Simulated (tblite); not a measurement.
# C6H12BNO: the cost of one run

Computed with tblite 0.8.0 and PySCF 2.14.0, with density-fitted response routines of our own, on a single molecule in the gas phase. Atoms are numbered from 0 throughout.

### 1 The molecule as given

21 atoms, charge 0, multiplicity 1; geometry from: force field or distance geometry start.

Bonds of the start (Å): C0–C1 1.46, C1–C2 1.20, C2–C3 1.47, C3–C4 1.53, C4–C5 1.54, C4–O6 1.41, O6–B7 1.47, B7–N8 1.51, C0–H9 1.10, C0–H10 1.10, C0–H11 1.12, C3–H12 1.10, C3–H13 1.12, C4–H14 1.13, C5–H15 1.10, C5–H16 1.11, C5–H17 1.11, B7–H18 1.19, N8–H19 1.04, N8–H20 1.06.

### 2 Optimising the geometry with GFN2-xTB

The job: settings as JSON, then the geometry in Å.

```
{"job": {"kind": "relax", "xc": "GFN2-xTB", "basis": "xTB"}, "charge": 0, "multiplicity": 1}
C      2.921300     2.265700     0.779600
C      2.225700     0.999300     0.542900
C      1.675200    -0.057100     0.368100
C      0.971600    -1.319800     0.127200
C     -0.495000    -1.087100    -0.243000
C     -1.178500    -2.425800    -0.565500
O     -1.151500    -0.454000     0.833600
B     -2.218700     0.436900     0.357000
N     -1.920000     1.890900     0.062900
H      3.644600     2.443200    -0.026300
H      3.435600     2.235500     1.755100
H      2.163800     3.087300     0.789700
H      1.493100    -1.868100    -0.669400
H      1.034200    -1.938800     1.059700
H     -0.487000    -0.461000    -1.185000
H     -2.225900    -2.253600    -0.869600
H     -1.175200    -3.074800     0.339400
H     -0.643100    -2.951000    -1.388100
H     -3.320300     0.014000     0.212500
H     -2.182900     2.067500    -0.928100
H     -2.575700     2.468000     0.657400
```

Command:

```sh
OMP_NUM_THREADS=1 python probes_run.py task.json out
```

The driver reads the jobs from task.json and runs them one after another.

**Question.** How long does this first job take on 1 thread of Arm Neoverse N1, shared host, and how much memory does it need?

About 1.9 s, with a peak of 0.18 GiB.
